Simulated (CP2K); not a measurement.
# PBE/DZVP-MOLOPT-SR-GTH (core potential) run of C3H10Si (trimethylsilane)

Aim: the vertical ionisation energy of C3H10Si (trimethylsilane) at PBE/DZVP-MOLOPT-SR-GTH (core potential), from 2 runs. 

Program for the calculation: CP2K 2026.2.

1 further run of the same task is left out (set aside as unsound or not needed).

## Step 1: The molecule

C3H10Si has 14 atoms, charge 0, and is taken as a singlet. SMILES: `C[SiH](C)C`. Geometry: relaxed at PBE0-D4/def2-TZVP.

Bond lengths: C1–Si2 1.874 Å, Si2–C3 1.874 Å, Si2–C4 1.874 Å, C1–H5 1.093 Å, C1–H6 1.093 Å, C1–H7 1.094 Å, Si2–H8 1.494 Å, C3–H9 1.094 Å, C3–H10 1.093 Å, C3–H11 1.093 Å, C4–H12 1.093 Å, C4–H13 1.094 Å, C4–H14 1.093 Å. Some angles: C1–Si2–C3 110.3°, C1–Si2–C4 110.3°, C3–Si2–C4 110.3°, C1–Si2–H8 108.6°, C3–Si2–H8 108.6°, C4–Si2–H8 108.6°, Si2–C1–H5 111.2°, Si2–C1–H6 111.1°, Si2–C1–H7 110.9°, Si2–C3–H9 110.9°.

## Step 2: A single-point energy at PBE/DZVP-MOLOPT-SR-GTH (core potential)

molecule.xyz

```xyz
14

C     -0.956800     1.082600    -1.038400
Si    -0.338800    -0.014600     0.348900
C      1.239400     0.684100     1.077800
C     -0.051300    -1.756700    -0.277600
H     -1.888100     0.697200    -1.460900
H     -1.145900     2.098700    -0.683100
H     -0.221600     1.141300    -1.845900
H     -1.379500    -0.059300     1.420400
H      2.029000     0.733500     0.322800
H      1.601800     0.063500     1.901200
H      1.081800     1.694100     1.464300
H     -0.968800    -2.184000    -0.689800
H      0.706900    -1.767300    -1.065700
H      0.291900    -2.413100     0.526000
```

gas.inp

```
&GLOBAL
  PROJECT gas
  RUN_TYPE ENERGY
  PRINT_LEVEL MEDIUM
&END
&FORCE_EVAL
  METHOD QS
  &DFT
    BASIS_SET_FILE_NAME BASIS_MOLOPT
    POTENTIAL_FILE_NAME GTH_POTENTIALS
    &QS
      METHOD GPW
      EPS_DEFAULT 1.0E-10
    &END
    ! real-space grids
    &MGRID
      CUTOFF 400
      REL_CUTOFF 50
      NGRIDS 4
    &END
    ! no periodic images
    &POISSON
      PERIODIC NONE
      POISSON_SOLVER MULTIPOLE
    &END
    &SCF
      SCF_GUESS ATOMIC
      EPS_SCF 1.0E-06
      MAX_SCF 150
      ADDED_MOS 3
      &DIAGONALIZATION
        ALGORITHM STANDARD
      &END
      &MIXING
        METHOD PULAY_MIXING
        ALPHA 0.4
        NBUFFER 4
      &END
    &END
    ! exchange and correlation
    &XC
      &XC_FUNCTIONAL PBE
      &END
    &END
    ! extra output
    &PRINT
      &MOMENTS
        PERIODIC F
        REFERENCE COM
        MAX_MOMENT 1
      &END
      &MO ON
        ENERGIES T
        OCCUPATION_NUMBERS T
        NDIGITS 6
        &EACH
          QS_SCF 0
        &END
        ADD_LAST NUMERIC
      &END
      &HIRSHFELD OFF
      &END
    &END
  &END
  ! structure
  &SUBSYS
    ! box in angstrom
    &CELL
      ABC 10.9 11.5 10.7
      PERIODIC NONE
    &END
    &TOPOLOGY
      COORD_FILE_NAME molecule.xyz
      COORD_FILE_FORMAT XYZ
      &CENTER_COORDINATES
      &END
    &END
    &KIND C
      BASIS_SET DZVP-MOLOPT-SR-GTH-q4
      POTENTIAL GTH-PBE-q4
    &END
    &KIND Si
      BASIS_SET DZVP-MOLOPT-SR-GTH-q4
      POTENTIAL GTH-PBE-q4
    &END
    &KIND H
      BASIS_SET DZVP-MOLOPT-SR-GTH-q1
      POTENTIAL GTH-PBE-q1
    &END
  &END
&END
```

Launch:

```console
$ OMP_NUM_THREADS=1 cp2k.psmp gas.inp > gas.out
```

Standard output:

```text
CP2K| version string:                                       CP2K version 2026.2
[...]
 GLOBAL| Method name                                                        CP2K
[...]
 GLOBAL| Run type                                                         ENERGY
[...]
 DFT| Spin restricted Kohn-Sham (RKS) calculation                            RKS
 DFT| Multiplicity                                                             1
[...]
 DFT| Charge                                                                   0
[...]
 FUNCTIONAL| PBE:
 QS| Method:                                                                 GPW
[...]
 QS| Density cutoff [a.u.]:                                                200.0
[...]
 QS| Relative density cutoff [a.u.]:                                        25.0
[...]
                             - Atoms:                                         14
[...]
                             - Spherical basis functions:                    102
[...]
 Number of electrons:                                                         26
[...]
     1 NoMix/Diag. 0.40E+00    2.7     1.28960328       -25.4150014822 -2.54E+01
[...]
    16 Pulay/Diag. 0.40E+00    3.2     0.00000072       -26.9570004364  4.52E-06
  *** SCF run converged in    16 steps ***
[...]
  Overlap energy of the core charge distribution:               0.00000259890487
  Self energy of the core charge distribution:                -64.36775579713057
  Core Hamiltonian energy:                                     19.83693867218588
  Hartree energy:                                              27.65206513068610
  Exchange-correlation energy:                                -10.07825104109176
  Total energy:                                               -26.95700043644548
[...]
                     Mulliken Population Analysis
 #  Atom  Element  Kind  Atomic population                           Net charge
       1     C        1          4.419497                             -0.419497
       2     Si       2          3.509116                              0.490884
       3     C        1          4.419492                             -0.419492
       4     C        1          4.419516                             -0.419516
       5     H        3          0.919229                              0.080771
       6     H        3          0.919198                              0.080802
       7     H        3          0.917769                              0.082231
       8     H        3          0.963747                              0.036253
       9     H        3          0.917786                              0.082214
      10     H        3          0.919207                              0.080793
      11     H        3          0.919229                              0.080771
      12     H        3          0.919230                              0.080770
[...]
  Dipole moment [Debye]
    X=  0.3275874E+00 Y=  0.1429265E-01 Z= -0.3370156E+00  Total=      0.4702099
 ENERGY| Total FORCE_EVAL ( QS ) energy [hartree]            -26.957000436445483
[...]
```

It took 53 s on 1 thread of Intel Xeon Platinum 8488C (Sapphire Rapids), shared host; peak memory 1.5 GiB.

## Step 3: The doublet cation, same level

mol.inp

```
&GLOBAL
   PROJECT_NAME mol
   RUN_TYPE ENERGY
   PRINT_LEVEL MEDIUM
&END GLOBAL

&FORCE_EVAL
   METHOD Quickstep
   &DFT
      BASIS_SET_FILE_NAME BASIS_MOLOPT
      POTENTIAL_FILE_NAME GTH_POTENTIALS
      CHARGE 1
      MULTIPLICITY 2
      UNRESTRICTED_KOHN_SHAM T
      &QS
         METHOD GPW
         EPS_DEFAULT 1.0E-10
      &END QS
      &MGRID
         CUTOFF 400
         REL_CUTOFF 50
         NGRIDS 4
      &END MGRID
      &POISSON
         PERIODIC NONE
         POISSON_SOLVER MULTIPOLE
      &END POISSON
      &SCF
         SCF_GUESS ATOMIC
         EPS_SCF 1.0E-06
         MAX_SCF 30
         &OT
            MINIMIZER DIIS
            PRECONDITIONER FULL_ALL
         &END OT
         &OUTER_SCF
            EPS_SCF 1.0E-06
            MAX_SCF 8
         &END OUTER_SCF
      &END SCF
      &XC
         &XC_FUNCTIONAL PBE
         &END XC_FUNCTIONAL
      &END XC
      &PRINT
         &MOMENTS
            PERIODIC F
            REFERENCE COM
            MAX_MOMENT 1
         &END MOMENTS
         &MO_CUBES
            NLUMO 3
            NHOMO -1
            WRITE_CUBE F
         &END MO_CUBES
         &HIRSHFELD OFF
         &END HIRSHFELD
      &END PRINT
   &END DFT
   &SUBSYS
      &CELL
         ABC 10.9 11.5 10.7
         PERIODIC NONE
      &END CELL
      &COORD
         C     -0.956800     1.082600    -1.038400
         Si    -0.338800    -0.014600     0.348900
         C      1.239400     0.684100     1.077800
         C     -0.051300    -1.756700    -0.277600
         H     -1.888100     0.697200    -1.460900
         H     -1.145900     2.098700    -0.683100
         H     -0.221600     1.141300    -1.845900
         H     -1.379500    -0.059300     1.420400
         H      2.029000     0.733500     0.322800
         H      1.601800     0.063500     1.901200
         H      1.081800     1.694100     1.464300
         H     -0.968800    -2.184000    -0.689800
         H      0.706900    -1.767300    -1.065700
         H      0.291900    -2.413100     0.526000
      &END COORD
      &TOPOLOGY
         &CENTER_COORDINATES
         &END CENTER_COORDINATES
      &END TOPOLOGY
      &KIND C
         BASIS_SET DZVP-MOLOPT-SR-GTH-q4
         POTENTIAL GTH-PBE-q4
      &END KIND
      &KIND Si
         BASIS_SET DZVP-MOLOPT-SR-GTH-q4
         POTENTIAL GTH-PBE-q4
      &END KIND
      &KIND H
         BASIS_SET DZVP-MOLOPT-SR-GTH-q1
         POTENTIAL GTH-PBE-q1
      &END KIND
   &END SUBSYS
&END FORCE_EVAL
```

Launch:

```console
$ OMP_NUM_THREADS=1 cp2k.psmp -i mol.inp -o mol.out
```

Standard output, cut to the lines that bear on the results:

```text
CP2K| version string:                                       CP2K version 2026.2
[...]
 GLOBAL| Method name                                                        CP2K
[...]
 GLOBAL| Run type                                                         ENERGY
[...]
 DFT| Spin unrestricted (spin-polarized) Kohn-Sham calculation               UKS
 DFT| Multiplicity                                                             2
[...]
 DFT| Charge                                                                   1
[...]
 FUNCTIONAL| PBE:
 QS| Method:                                                                 GPW
[...]
 QS| Density cutoff [a.u.]:                                                200.0
[...]
 QS| Relative density cutoff [a.u.]:                                        25.0
[...]
                             - Atoms:                                         14
[...]
                             - Spherical basis functions:                    102
[...]
 Number of electrons:                                                         13
[...]
     1 OT DIIS     0.15E+00    4.4     0.08711749       -24.1006399529 -2.41E+01
[...]
     7 OT DIIS     0.15E+00    5.2     0.00000088       -26.5849458476 -5.75E-09
  *** SCF run converged in     7 steps ***
[...]
  Overlap energy of the core charge distribution:               0.00000259890487
  Self energy of the core charge distribution:                -64.36775579713057
  Core Hamiltonian energy:                                     19.50349434578766
  Hartree energy:                                              28.00899293678168
  Exchange-correlation energy:                                 -9.72967993192525
  Total energy:                                               -26.58494584758161
[...]
                     Mulliken Population Analysis
 #  Atom  Element  Kind  Atomic population (alpha,beta) Net charge  Spin moment
       1     C        1         2.241094     2.051825    -0.292919     0.189269
       2     Si       2         1.750761     1.547839     0.701400     0.202922
       3     C        1         2.252215     2.029444    -0.281659     0.222771
       4     C        1         2.240962     2.052123    -0.293085     0.188839
[...]
  Dipole moment [Debye]
    X=  0.3204355E+00 Y=  0.6292223E-01 Z= -0.1422420E+00  Total=      0.3561894
[...]
 HOMO - LUMO gap [eV] :    0.058607
 ENERGY| Total FORCE_EVAL ( QS ) energy [hartree]            -26.584945847581608
[...]
```

Wall time 3.2 min (1 thread of Intel Xeon Platinum 8488C (Sapphire Rapids), shared host); peak memory 1.3 GiB.

## Step 4: Outcome

At PBE/DZVP-MOLOPT-SR-GTH (core potential):

| quantity | value |
| --- | --- |
| singlet C3H10Si: total energy | -26.95700 Eh |
| singlet C3H10Si: dipole moment | 0.47 D |
| singlet C3H10Si: HOMO energy | -7.16 eV |
| singlet C3H10Si: LUMO energy | 1.68 eV |
| singlet C3H10Si: HOMO–LUMO gap | 8.83 eV |
| doublet cation: total energy | -26.58495 Eh |
| doublet cation: HOMO energy (highest over α and β) | -13.13 eV |
| doublet cation: LUMO energy (lowest over α and β) | -13.08 eV |
| doublet cation: ⟨S²⟩ | 0.753 |
| vertical ionisation energy (to the doublet cation) | 10.124 eV |

What this shows: Removing an electron at fixed nuclei costs 10.12 eV (977 kJ/mol). The negative HOMO energy of the first species, 7.16 eV, lies 2.97 eV below that difference.
